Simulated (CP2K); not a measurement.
**C2H4GeO (SMILES OC#[C][GeH3]) at PM6**

Aim: the vertical ionisation energy of C2H4GeO at PM6, from 2 runs. 

The calculation is run with CP2K 2026.2.

2 further runs of the same task are left out: 2 set aside as unsound or not needed.

## Step 1: Starting point

The species is C2H4GeO (8 atoms), meant as a singlet with charge 0. SMILES: `OC#[C][GeH3]`. Geometry: a GFN2-xTB relaxation, a rough one for these elements and not checked as a minimum.

Bond lengths: O1–C2 1.302 Å, C2–C3 1.206 Å, C3–Ge4 1.881 Å, O1–H5 0.964 Å, Ge4–H6 1.492 Å, Ge4–H7 1.491 Å, Ge4–H8 1.491 Å. Angles: O1–C2–C3 177.3°, C2–C3–Ge4 178.4°, C2–O1–H5 111.5°, C3–Ge4–H6 108.4°, C3–Ge4–H7 109.6°, C3–Ge4–H8 109.6°, H6–Ge4–H7 109.6°, H6–Ge4–H8 109.7°, H7–Ge4–H8 109.8°.

## Step 2: Energy and gradient at PM6

run.inp reads:

```
&GLOBAL
  PROJECT run
  RUN_TYPE ENERGY_FORCE
  PRINT_LEVEL MEDIUM
&END

&FORCE_EVAL
  METHOD QUICKSTEP
  &DFT
    &QS
      METHOD PM6
      EPS_DEFAULT 1.0E-10
      &SE
        &COULOMB
          CUTOFF [angstrom] 50
          RC_RANGE [angstrom] 0
        &END
        &EXCHANGE
          CUTOFF [angstrom] 50
          RC_RANGE [angstrom] 0
        &END
      &END
    &END
    # isolated system
    &POISSON
      PERIODIC NONE
      POISSON_SOLVER ANALYTIC
    &END
    # self-consistent field
    &SCF
      SCF_GUESS ATOMIC
      EPS_SCF 1.0E-06
      MAX_SCF 30
      &OT
        MINIMIZER DIIS
        PRECONDITIONER FULL_ALL
      &END
      &OUTER_SCF
        EPS_SCF 1.0E-06
        MAX_SCF 8
      &END
    &END
    &PRINT
      &MOMENTS
        PERIODIC F
        REFERENCE COM
        MAX_MOMENT 1
      &END
      &MO_CUBES
        NLUMO 1
        NHOMO -1
        WRITE_CUBE F
      &END
      &HIRSHFELD OFF
      &END
    &END
  &END
  # atoms, cell and kinds
  &SUBSYS
    # box in angstrom
    &CELL
      ABC 21.1 19.8 18.2
      PERIODIC NONE
    &END
    &COORD
      O     13.039450    10.947255     9.591415
      C     11.820370    10.489875     9.560485
      C     10.708790    10.026255     9.495125
      Ge     8.993380     9.258575     9.415495
      H     13.083790    11.806835    10.025985
      H      8.016210    10.227165     9.993855
      H      8.637660     8.975085     7.995605
      H      8.973780     7.993165    10.204395
    &END
  &END
  &PRINT
    &FORCES ON
    &END
  &END
&END
```

The run is started by

```console
$ OMP_NUM_THREADS=1 cp2k.psmp -i run.inp > run.out 2>&1
```

Output:

```text
CP2K| version string:                                       CP2K version 2026.2
 CP2K| Input file name                                                   run.inp

 GLOBAL| Basis set file name                                           BASIS_SET
 GLOBAL| Potential file name                                           POTENTIAL
 GLOBAL| Coordinate file name                                      __STD_INPUT__
 GLOBAL| Method name                                                        CP2K
 GLOBAL| Project name                                                        run
 GLOBAL| Run type                                                   ENERGY_FORCE
 GLOBAL| FFT library                                                       FFTW3
 GLOBAL| Diagonalization library                                       ScaLAPACK
 GLOBAL| Global print level                                               MEDIUM
 GLOBAL| Total number of message passing processes                             1
 GLOBAL| Number of threads for this process                                    1
 GLOBAL| CPU model name                                                  UNKNOWN

 CELL| Volume [angstrom^3]:                                          7603.596000
 CELL| Vector a [angstrom]:      21.100     0.000     0.000   |a| =    21.100000
 CELL| Vector b [angstrom]:       0.000    19.800     0.000   |b| =    19.800000
 CELL| Vector c [angstrom]:       0.000     0.000    18.200   |c| =    18.200000
 CELL| Angle (b,c), alpha [degree]:                                    90.000000
 CELL| Angle (a,c), beta  [degree]:                                    90.000000
 CELL| Angle (a,b), gamma [degree]:                                    90.000000
 CELL| Numerically orthorhombic:                                             YES
 CELL| Periodicity                                                          NONE

 GENERATE|  Preliminary Number of Bonds generated:                             0
 GENERATE|  Achieved consistency in connectivity generation.

                                   2008 - 2015

 SEMIEMPIRICAL|                             Coulomb Integral cutoff/taper values
 SEMIEMPIRICAL| Cutoff [a.u.]                                             94.486
 SEMIEMPIRICAL| Taper  [a.u.]                                             94.486
 SEMIEMPIRICAL| Range  [a.u.]                                              0.000

 SEMIEMPIRICAL|                            Exchange Integral cutoff/taper values
 SEMIEMPIRICAL| Cutoff [a.u.]                                             94.486
 SEMIEMPIRICAL| Taper  [a.u.]                                             94.486
 SEMIEMPIRICAL| Range  [a.u.]                                              0.000

 ATOMIC KIND INFORMATION

  1. Atomic kind: O                                     Number of atoms:       1

     Orbital Basis Set                                             Oxygen_STO-6G

       Number of orbital shell sets:                                           2
       Number of orbital shells:                                               2
       Number of primitive Cartesian functions:                               12
       Number of Cartesian basis functions:                                    4
       Number of spherical basis functions:                                    4
       Norm type:                                                              2

     AE Potential information for                                         Oxygen
       Gaussian exponent of the core charge distribution:               3.753049
       Electronic configuration (s p d ...):                       2   4   0   0

  2. Atomic kind: C                                     Number of atoms:       2

     Orbital Basis Set                                             Carbon_STO-6G

       Number of orbital shell sets:                                           2
       Number of orbital shells:                                               2
       Number of primitive Cartesian functions:                               12
       Number of Cartesian basis functions:                                    4
       Number of spherical basis functions:                                    4
       Norm type:                                                              2

     AE Potential information for                                         Carbon
       Gaussian exponent of the core charge distribution:               3.373250
       Electronic configuration (s p d ...):                       2   2   0   0

  3. Atomic kind: Ge                                    Number of atoms:       1

     Orbital Basis Set                                          Germanium_STO-6G

       Number of orbital shell sets:                                           2
       Number of orbital shells:                                               2
       Number of primitive Cartesian functions:                               12
       Number of Cartesian basis functions:                                    4
       Number of spherical basis functions:                                    4
       Norm type:                                                              2

     AE Potential information for                                      Germanium
       Gaussian exponent of the core charge distribution:               1.343725
       Electronic configuration (s p d ...):                       2   2   0   0

  4. Atomic kind: H                                     Number of atoms:       4

     Orbital Basis Set                                           Hydrogen_STO-6G

       Number of orbital shell sets:                                           1
       Number of orbital shells:                                               1
       Number of primitive Cartesian functions:                                6
       Number of Cartesian basis functions:                                    1
       Number of spherical basis functions:                                    1
       Norm type:                                                              2

     AE Potential information for                                       Hydrogen
       Gaussian exponent of the core charge distribution:              12.500000
       Electronic configuration (s p d ...):                       1   0   0   0

 MOLECULE KIND INFORMATION

 All atoms are their own molecule, skipping detailed information

 TOTAL NUMBERS AND MAXIMUM NUMBERS

  Total number of            - Atomic kinds:                                   4
                             - Atoms:                                          8
                             - Shell sets:                                    12
                             - Shells:                                        12
                             - Primitive Cartesian functions:                 72
                             - Cartesian basis functions:                     20
                             - Spherical basis functions:                     20

  Maximum angular momentum of the orbital basis functions:                     1

 MODULE QUICKSTEP: ATOMIC COORDINATES IN ANGSTROM

   Atom Kind Element         X             Y             Z       Z(eff)     Mass
      1    1 O     8     13.039450     10.947255      9.591415   6.0000  15.9994
      2    2 C     6     11.820370     10.489875      9.560485   4.0000  12.0107
      3    2 C     6     10.708790     10.026255      9.495125   4.0000  12.0107
[... 4 lines of this table left out ...]
      8    4 H     1      8.973780      7.993165     10.204395   1.0000   1.0079

 SCF PARAMETERS         Density guess:                                    ATOMIC
                        --------------------------------------------------------
                        max_scf:                                              30
                        max_scf_history:                                       0
                        max_diis:                                              4
                        --------------------------------------------------------
                        eps_scf:                                        1.00E-06
                        eps_scf_history:                                0.00E+00
                        eps_diis:                                       0.00E+00
                        eps_eigval:                                     1.00E-05
                        --------------------------------------------------------
                        level_shift [a.u.]:                             0.000000
                        --------------------------------------------------------
                        Outer loop SCF in use
                        No variables optimised in outer loop
                        eps_scf                                         1.00E-06
                        max_scf                                                8
                        No outer loop optimization
                        step_size                                       5.00E-01

 PW_GRID| Information for grid number                                          1
 PW_GRID| Cutoff [a.u.]                                                      1.0
 PW_GRID| spherical cutoff:                                                   NO
 PW_GRID|   Bounds   1             -9       8                Points:          18
 PW_GRID|   Bounds   2             -9       8                Points:          18
 PW_GRID|   Bounds   3             -7       7                Points:          15
 PW_GRID| Volume element (a.u.^3)   10.56         Volume (a.u.^3)     51311.6098
 PW_GRID| Grid span                                                    FULLSPACE

 POISSON| Solver                                                        ANALYTIC
 POISSON| Periodicity                                                       NONE

 Extrapolation method: initial_guess

 Number of electrons:                                                         22
 Number of occupied orbitals:                                                 11
 Number of molecular orbitals:                                                11

 Number of orbital functions:                                                 20
 Number of independent orbital functions:                                     20

 SCF WAVEFUNCTION OPTIMIZATION

  ----------------------------------- OT ---------------------------------------
  Minimizer      : DIIS                : direct inversion
                                         in the iterative subspace
                                         using   7 DIIS vectors
                                         safer DIIS on
  Preconditioner : FULL_ALL            : diagonalization, state selective
  Precond_solver : DEFAULT
  stepsize       :    0.15000000                  energy_gap     :    0.08000000
  eps_taylor     :   0.10000E-15                  max_taylor     :             4
  ----------------------------------- OT ---------------------------------------

  Step     Update method      Time    Convergence         Total energy    Change
  ------------------------------------------------------------------------------
     1 OT DIIS     0.15E+00    0.0     0.39510890       -20.3372904223 -2.03E+01
     2 OT DIIS     0.15E+00    0.0     0.26775954       -22.2077589230 -1.87E+00
     3 OT DIIS     0.15E+00    0.0     0.20235249       -23.1840784641 -9.76E-01
[... 26 lines of this table left out ...]
    30 OT DIIS     0.15E+00    0.0     0.00136319       -24.5654529439 -8.40E-05

  Leaving inner SCF loop after reaching    30 steps.

  Core-core repulsion energy [eV]:                           1117.78459255690336
  Core Hamiltonian energy [eV]:                             -1081.35254741659151
  Two-electron integral energy [eV]:                        -1409.78402961288612
  Electronic energy [eV]:                                   -1786.24456222303479

  Total energy [eV]:                                         -668.45996966613109

  Atomic reference energy [eV]:                               669.51302639465973
  Heat of formation [kcal/mol]:                                24.28406698196168

  outer SCF iter =    1 RMS gradient =   0.14E-02 energy =        -24.5654529439

  ----------------------------------- OT ---------------------------------------
  Minimizer      : DIIS                : direct inversion
                                         in the iterative subspace
                                         using   7 DIIS vectors
                                         safer DIIS on
  Preconditioner : FULL_ALL            : diagonalization, state selective
  Precond_solver : DEFAULT
  stepsize       :    0.15000000                  energy_gap     :    0.08000000
  eps_taylor     :   0.10000E-15                  max_taylor     :             4
  ----------------------------------- OT ---------------------------------------

  Step     Update method      Time    Convergence         Total energy    Change
  ------------------------------------------------------------------------------
     1 OT DIIS     0.15E+00    0.0     0.00656287       -24.5655752734 -1.22E-04
     2 OT DIIS     0.15E+00    0.0     0.00390697       -24.5667049142 -1.13E-03
     3 OT DIIS     0.15E+00    0.0     0.00088478       -24.5673503406 -6.45E-04
[... 5 lines of this table left out ...]
     9 OT DIIS     0.15E+00    0.0     0.00000079       -24.5674007218 -4.37E-10

  *** SCF run converged in     9 steps ***

  Core-core repulsion energy [eV]:                           1117.78459255690336
  Core Hamiltonian energy [eV]:                             -1081.67428029672533
  Two-electron integral energy [eV]:                        -1409.24656731966274
  Electronic energy [eV]:                                   -1786.29756395655659

  Total energy [eV]:                                         -668.51297139965322

  Atomic reference energy [eV]:                               669.51302639465973
  Heat of formation [kcal/mol]:                                23.06181787406011

  outer SCF iter =    2 RMS gradient =   0.79E-06 energy =        -24.5674007218
  outer SCF loop converged in   2 iterations or   39 steps

 POPULATION ANALYSIS

  # Atom   Element   Kind        Atomic population                    Net charge
       1      O         1                 6.364703                     -0.364703
       2      C         2                 3.888490                      0.111510
       3      C         2                 4.293838                     -0.293838
[... 4 lines of this table left out ...]
       8      H         4                 0.917322                      0.082678
 # Total charge                          22.000000                      0.000000

 SE_DIPOLE| Dipole type                                             non-periodic
 SE_DIPOLE| Moment [a.u.]           0.43654827      -0.40229929      -0.29628006
 SE_DIPOLE| Moment [Debye]          1.10959492      -1.02254271      -0.75306872
 SE_DIPOLE| Derivative [a.u.]       0.00000000       0.00000000       0.00000000

 *** WARNING in qs_scf_post_se.F:140 :: Printing of MO cube files not ***
 *** implemented for Semi-Empirical method.                           ***

 ENERGY| Total FORCE_EVAL ( QS ) energy [hartree]            -24.567400721857016

 FORCES| Atomic forces [hartree/bohr]
 FORCES|   Atom     x               y               z               |f|
 FORCES|      1  1.18535573E-02 -1.11406022E-02 -7.65495634E-03   1.79782700E-02
 FORCES|      2 -1.12095159E-02 -2.06775997E-03  2.32871083E-04   1.14010135E-02
 FORCES|      3 -2.06577082E-02 -1.07324887E-02 -8.30215677E-04   2.32941298E-02
[... 5 lines of this table left out ...]
 FORCES| Sum     3.19189120E-16 -4.78783679E-16 -9.02056208E-17
 FORCES| Total atomic force                                       5.82453912E-16

 MEMORY| Estimated peak process memory [MiB]                                 139

 -------------------------------------------------------------------------------
 ----                             MULTIGRID INFO                            ----
 -------------------------------------------------------------------------------
 total grid count     :          1806              cutoff [a.u.]            1.00

 -------------------------------------------------------------------------------
 -                                                                             -
 -                                T I M I N G                                  -
 -                                                                             -
 -------------------------------------------------------------------------------
 SUBROUTINE                       CALLS  ASD         SELF TIME        TOTAL TIME
                                MAXIMUM       AVERAGE  MAXIMUM  AVERAGE  MAXIMUM
 CP2K                                 1  1.0    0.004    0.004    0.455    0.455
 qs_forces                            1  2.0    0.000    0.000    0.444    0.444
 qs_energies                          1  3.0    0.000    0.000    0.442    0.442
 scf_env_do_scf                       1  4.0    0.000    0.000    0.439    0.439
 scf_env_do_scf_inner_loop           39  5.0    0.002    0.002    0.425    0.425
 qs_scf_new_mos                      39  6.0    0.000    0.000    0.392    0.392
 qs_scf_loop_do_ot                   39  7.0    0.000    0.000    0.391    0.391
 ot_scf_mini                         39  8.0    0.000    0.000    0.374    0.374
 dbcsr_multiply_generic             883 11.3    0.022    0.022    0.343    0.343
 ot_mini                             39  9.0    0.000    0.000    0.262    0.262
 qs_ot_get_derivative                39 10.0    0.000    0.000    0.207    0.207
 make_m2s                          1766 12.3    0.011    0.011    0.143    0.143
 qs_ot_get_derivative_diag           29 11.0    0.001    0.001    0.117    0.117
 multiply_cannon                    883 12.3    0.055    0.055    0.095    0.095
 qs_ot_get_p                         41  8.9    0.000    0.000    0.081    0.081
 -------------------------------------------------------------------------------

 -------------------------------------------------------------------------------
```

It took 0.83 s on 1 thread of Arm Neoverse N1, shared host; peak memory 0.14 GiB.

(Part 1 of 2 ends here.)
